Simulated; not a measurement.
# Mn2V9Cu5: random occupations of a lattice, part 2 of 3

The task, for Mn2V9Cu5: place the elements on a lattice in several ways and compare the relaxed cells.

DFT PBE, scalar-relativistic, plane waves, PAW.

## 4. Relaxation without symmetry, coarse mesh

A cheap relaxation: coarse mesh, no symmetry, loose thresholds.

Input file input.yaml:

```yaml
crystal:
  lattice:
    - [-3.71145706, 3.71145706, -3.71145706]
    - [3.71145706, 3.71145706, 3.71145706]
    - [3.71145706, -3.71145706, -3.71145706]
  atoms:
    - { symbol: V, position: [0.2479149181, 0.9972969211, 0.7501430642] }
    - { symbol: V, position: [0.9975766516, 0.2486884904, 0.7494118071] }
    - { symbol: V, position: [0.500303523, 0.9991504057, 0.5022417273] }
    - { symbol: V, position: [0.7518742216, 0.4954906928, 0.7452056819] }
    - { symbol: V, position: [0.2563279389, 0.2507589039, 0.505061183] }
    - { symbol: V, position: [0.747436074, 0.0046961909, 0.2525165425] }
    - { symbol: V, position: [0.7458957191, 0.7467109152, 0.5002583142] }
    - { symbol: V, position: [0.2526067421, 0.5019710379, 0.2537372445] }
    - { symbol: V, position: [0.5075005889, 0.5032798622, 0.9998366901] }
    - { symbol: Mn, position: [0.7508939566, 0.2493961586, 0.9945018051], spin: 4.0 }
    - { symbol: Mn, position: [0.2539429338, 0.7451322998, 0.9994461948], spin: 4.0 }
    - { symbol: Cu, position: [0.5044775859, 0.752634222, 0.7499385887] }
    - { symbol: Cu, position: [0.0001215344, 0.5010215459, 0.4978106308] }
    - { symbol: Cu, position: [0.5038477441, 0.2532209157, 0.2481324143] }
    - { symbol: Cu, position: [0.0004254566, 0.9965699785, 0.0038973084] }
    - { symbol: Cu, position: [0.0016113539, 0.7478662293, 0.2486179759] }
  symmetry: { detect: false }
basis:
  ecutwfc: 420
kpoints:
  mp_grid: { grid: [3, 3, 3], shift: [0.0, 0.0, 0.0] }
hamiltonian:
  xc: pbe
scf:
  occupations: { method: gaussian, width: 0.1 }
  lower_state_search: "off"
output:
  forces: true
  stress: true
  eigenvalues: true
  populations: true
magnetization:
  spin_polarized: true
relax:
  adjacent_minimum: "off"
  f_tol: 0.04
  max_steps: 50
  cell: { stress_tol: 0.3 }
```

Started as:

```console
$ dft run input.yaml --threads 4 --pin off --max-ram 9216MiB --backend cpu --events-out ev --progress --plain --runs-dir out
```

Log:

```text
Warning: RAYON_NUM_THREADS=4 ignored (pool sized by the plan → 4); use --threads N
Engine: dft, x86_64-unknown-linux-gnu
Pseudopotentials: kind: paw
Pseudopotential: V, paw, valence charge 13, recommended cutoff 420 eV (normal), V.paw
Pseudopotential: Mn, paw, valence charge 15, recommended cutoff 420 eV (normal), Mn.paw
Pseudopotential: Cu, paw, valence charge 19, recommended cutoff 420 eV (normal), Cu.paw
Functional definition: PBE
  parameter kappa = 0.804
  parameter beta = 0.06672455060314922
  exchange = pbe_x(kappa = kappa, mu = beta*pi^2/3)
  correlation = pbe_c(beta = beta)
Crystal: 16 atoms, lattice volume = 204.500 Å³
Basis set: ecut = 420 eV, 3997 PW (Γ), exchange–correlation on 90×90×90 points (8 copies of the dense FFT grid, shifted against one another)
Bands: 150, of which v1, the nominal top of the filled ones, is band 121 counted from 1 (120 counted from 0)
Symmetry: 1 space group operations
k-points: 14 of 27 (time reversal used)
Non-local potential: V, projectors of the file, l = 0: 3, l = 1: 2, l = 2: 3, l = 3: 1
Non-local potential: Mn, projectors of the file, l = 0: 3, l = 1: 2, l = 2: 3, l = 3: 1
Non-local potential: Cu, projectors of the file, l = 0: 3, l = 1: 2, l = 2: 3, l = 3: 1
PAW form: soft (Blöchl's): semilocal exchange-correlation on the pseudo side does not see the compensation charge
PAW one-centre angular grid: V, 590 points (default); XC on 64 Gauss nodes
PAW one-centre angular grid: Mn, 590 points (default); XC on 64 Gauss nodes
PAW one-centre angular grid: Cu, 590 points (default); XC on 64 Gauss nodes
Initial density: superposition of atomic densities (chi_scale 0.1, normalization cell)
Starting moments: Σ|m| = 8 μB on 2 of 16 sites
Initial wavefunctions: pseudopotential atomic-orbital guess
Functional: x = pbe(κ = 0.804, μ = 0.2195149727645171), c = pbe(β = 0.06672455060314922)
SCF iter   1: F=—  HF=-67180.502670 eV  |F-HF|=—  |Δ(HF+E_count)|=         —  Δρ=4.42e-1 (↑4.42e-1 ↓4.37e-1)  dr2=1.57e3  dr2_m=4.96e0  M=3.261 μB ∫|m|=6.104 μB  β_m=0.30  ethr=3.10e-3  ⟨swp⟩=3.2  Hψ=11355  notcnv=0
preconditioner: auto → Kerker (q_TF=auto, 2.806 Å⁻¹)  [metal: Δε(μ)=0.007 eV  Ē_g=3.723 eV  σ=0.100 eV  W_gap=0.04  n_scr=78 (ndim 8)  ℏωp=27.7 eV  f_vac=0.000  D(μ)=22.43/eV (n_scr^D=320)]
spin=Collinear: Kerker preconditioning applied to the charge; magnetization (m = ρ↑ − ρ↓) channel mixes plain (no charge-response kernel on spin).
SCF iter   2: F=—  HF=-67226.584598 eV  |F-HF|=—  |Δ(HF+E_count)|=    4.61e1  Δρ=2.43e-1 (↑2.43e-1 ↓2.18e-1)  dr2=2.54e2  dr2_m=3.85e0  M=4.607 μB ∫|m|=6.689 μB  β_m=0.30  ethr=3.10e-3  ⟨swp⟩=4.0  Hψ=10671  notcnv=0  defer=441
SCF iter   3: F=—  HF=-67144.076783 eV  |F-HF|=—  |Δ(HF+E_count)|=    8.25e1  Δρ=1.18e-1 (↑1.18e-1 ↓1.09e-1)  dr2=6.50e1  dr2_m=1.74e0  M=4.749 μB ∫|m|=7.253 μB  β_m=0.30  ethr=3.10e-3  ⟨swp⟩=3.5  Hψ=10384  notcnv=0  defer=543
SCF iter   4: F=—  HF=-67132.675435 eV  |F-HF|=—  |Δ(HF+E_count)|=    1.14e1  Δρ=5.32e-2 (↑5.32e-2 ↓2.10e-2)  dr2=9.37e0  dr2_m=1.48e0  M=4.914 μB ∫|m|=7.704 μB  β_m=0.30  ethr=3.10e-3  ⟨swp⟩=3.7  Hψ=10092  notcnv=0  defer=535
SCF iter   5: F=—  HF=-67134.441018 eV  |F-HF|=—  |Δ(HF+E_count)|=    1.77e0  Δρ=6.49e-2 (↑5.44e-2 ↓6.49e-2)  dr2=2.28e1  dr2_m=9.45e-1  M=4.984 μB ∫|m|=7.868 μB  β_m=0.30  ethr=3.10e-3  ⟨swp⟩=2.4  Hψ=6491  notcnv=0  defer=525
SCF iter   6: F=—  HF=-67132.211043 eV  |F-HF|=—  |Δ(HF+E_count)|=    2.23e0  Δρ=2.70e-2 (↑2.70e-2 ↓2.67e-2)  dr2=1.26e0  dr2_m=9.21e-1  M=4.721 μB ∫|m|=8.107 μB  β_m=0.30  ethr=3.10e-3  ⟨swp⟩=3.7  Hψ=7418  notcnv=0  defer=525
SCF iter   7: F=—  HF=-67132.290878 eV  |F-HF|=—  |Δ(HF+E_count)|=   7.98e-2  Δρ=2.23e-2 (↑2.23e-2 ↓2.22e-2)  dr2=6.81e-1  dr2_m=6.96e-1  M=4.467 μB ∫|m|=7.986 μB  β_m=0.30  ethr=5.21e-4  ⟨swp⟩=2.1  Hψ=5072  notcnv=0  defer=518
Mixer restart at iter 7: flushing history
[... 41 lines left out ...]
SCF 1 converged in 46 iterations: F = -67132.553515 eV  dr2 = 8.47e-8
relax step   1: F+E_penalty+E_count = -67132.55351460 eV  Δ(F+E_penalty+E_count) = +0.000e0 eV  max|allowed force component| = 3.789e-1 eV/Å  Δτ_max = 0.0000 Å  P = +1.842 GPa  Ω = 204.500 Å³  (46 SCF iters, dr2 threshold 1.00e-7 eV, accepted)
[... 33 lines left out ...]
relax step   2: F+E_penalty+E_count = -67132.63385871 eV  Δ(F+E_penalty+E_count) = -8.034e-2 eV  max|allowed force component| = 1.882e-1 eV/Å  Δτ_max = 0.0251 Å  P = +0.323 GPa  Ω = 206.278 Å³  energy of the carried Pulay correction = -8.737e-4 eV  (24 SCF iters, dr2 threshold 1.60e-6 eV, accepted)
[... 108 lines left out ...]
relax step   5: F+E_penalty+E_count = -67133.00950534 eV  Δ(F+E_penalty+E_count) = -2.193e-1 eV  max|allowed force component| = 3.871e-1 eV/Å  Δτ_max = 0.1142 Å  P = -0.271 GPa  Ω = 205.562 Å³  energy of the carried Pulay correction = -5.228e-4 eV  (31 SCF iters, dr2 threshold 1.60e-6 eV, accepted)
[... 40 lines left out ...]
relax step   6: F+E_penalty+E_count = -67133.25304460 eV  Δ(F+E_penalty+E_count) = -2.435e-1 eV  max|allowed force component| = 6.397e-1 eV/Å  Δτ_max = 0.1158 Å  P = +0.716 GPa  Ω = 202.964 Å³  energy of the carried Pulay correction = +7.611e-4 eV  (34 SCF iters, dr2 threshold 1.60e-6 eV, accepted)
[... 4 lines left out ...]
spin=Collinear: Kerker preconditioning applied to the charge; magnetization (m = ρ↑ − ρ↓) channel mixes plain (no charge-response kernel on spin).
[... 27 lines left out ...]
Step cancelled. What follows is not a result of the run: it is the report of the last solve that finished, which converged after 34 SCF iterations.
Magnetization: 1.2317 μB (121.6159 up, 120.3841 down)
Absolute magnetization: 3.7953 μB (∫|ρ↑−ρ↓|, with the PAW one-centre terms)
Spin contamination: 0.5091 ħ² per cell (⟨S²⟩ above its minimum at these occupations)
Per-site moments (μB) at R_I (Å): [(-0.22520165593155675, 0.9328146792929112), (-0.12864852078201763, 0.9692131571187074), (0.02645747061358721, 0.9692131571187074), (-0.21102610321225135, 1.0072824608634947), (0.24266604647902704, 1.0221231854159194), (-0.19512944887876, 0.9242799126282674), (0.25174571913726934, 1.020493866597988), (-0.20559446257867903, 0.9785075533707898), (0.035635105020427965, 0.9692297004746624), (0.9554464971425066, 0.9328146792929112), (0.6917973351687148, 0.9242799126282674), (0.013257772677792563, 1.0192259174362814), (0.0002978760778336957, 1.007846509913137), (0.0014100052044886276, 1.0058850835213646), (-0.0010605954159717279, 1.0058850835213646), (0.013019641736196602, 1.0357118030477581)]
Free energy (F): -67133.253045 eV
Harris-Foulkes:  -67133.253045 eV  (|F-HF|=6.30e-7)
Internal energy: -67133.170675 eV  (E = F + TS)
E sigma→0 (E₀):  -67133.211860 eV
Entropy (-TS):   -0.082370 eV (-5.148 meV/atom)
Fermi energy:    17.078126 eV
--- Per-component energies (eV) ---
  E_band       = -3477.374359
  E_kinetic    = 5146.064589
  E_local      = -33427.366887  (includes V_loc(G=0)·N_el)
  E_nonlocal   = 1992.321286
  E_hartree    = 14884.655659
  E_xc         = -1856.371791
  E_vxc        = -2366.990856  (∫ρ·V_xc dr)
  E_paw        = -20903.510707  (= ΣΔE_a)
  E_vpaw       = -4590.768188  (= ΣTr[D̂ρ^β])
  E_aug_tail   = 0.005928  (compensation charges beyond the density's cutoff)
  E_ewald      = -32968.968752
  E_smearing   = -0.082370  (= −TS)
  E_closure    = -0.000000  (closes the sum)
  Σ components = -67133.253045   (vs F -67133.253045, Δ=0.00e0)
--- Forces (eV/Å), atoms counted from 1 ---
  atom   1  V      0.03984335    -0.32871869     0.35330936
  atom   2  V      0.49418150    -0.03216407    -0.05126976
  atom   3  V      0.03786546     0.22966885     0.17166679
  atom   4  V     -0.03206469     0.11165577    -0.01009079
  atom   5  V     -0.14925482     0.14115062    -0.09882551
  atom   6  V      0.07989233     0.63974126    -0.32514372
  atom   7  V     -0.14506542    -0.24304577    -0.04530726
  atom   8  V     -0.08774952    -0.41391982    -0.09965913
  atom   9  V     -0.08754522    -0.17540511    -0.09247890
  atom  10  Mn    -0.13199902     0.48017645     0.19143142
  atom  11  Mn    -0.02532585    -0.45160906     0.03917949
  atom  12  Cu     0.09635610     0.00859447     0.01735526
  atom  13  Cu    -0.01727906    -0.11882822    -0.05299329
  atom  14  Cu    -0.09839876     0.02186202    -0.04220590
  atom  15  Cu    -0.05087950     0.13181010     0.07262505
  atom  16  Cu     0.07744541    -0.00096375    -0.02766387
  max |Σ_I F_I| component: 7.08e-5 eV/Å
--- Stress (GPa, compression-positive) ---
        0.241078       0.148065       0.085383
        0.148066      -0.032997       0.107189
        0.085386       0.107185       1.700882
  P = ⅓ Tr σ = 0.6363 GPa (6.363 kbar)
--- Band table (eV; the first three rows and the last of 28) ---
[... 4 lines left out ...]
End of that report.
Error: SIGTERM received: cancelled by the caller after 28 completed SCF iterations
```

Run time: 8.1 min. Hardware: 4 threads of Intel Xeon Platinum 8488C (Sapphire Rapids), shared host.

Relaxation path:

```csv
step,energy from step 1 (eV/cell),largest force component (eV/Å),pressure (GPa),volume (Å³)
1,0.0000,0.3789,1.84,204.50
2,-0.0803,0.1882,0.32,206.28
3,-0.1473,0.1628,-0.33,206.95
4,-0.2367,0.4399,-1.03,207.45
5,-0.4560,0.3871,-0.27,205.56
6,-0.6995,0.6397,0.72,202.96
```

Step 1 is the start. The job hit its time limit at 6 steps, unconverged.

| input's cell | before | last step | change |
| --- | --- | --- | --- |
| a (Å) | 6.428 | 6.398 | -0.5 % |
| b (Å) | 6.428 | 6.534 | +1.6 % |
| c (Å) | 6.428 | 6.549 | +1.9 % |
| α (°) | 109.47 | 102.37 | -7.10° |
| β (°) | 109.47 | 108.28 | -1.19° |
| γ (°) | 109.47 | 119.35 | +9.88° |
| volume (Å³/atom) | 12.78 | 12.69 | -0.8 % |

The atom that moved most is V1, by 0.29 Å, apart from the change of the cell.

(Continued in part 3 of 3.)
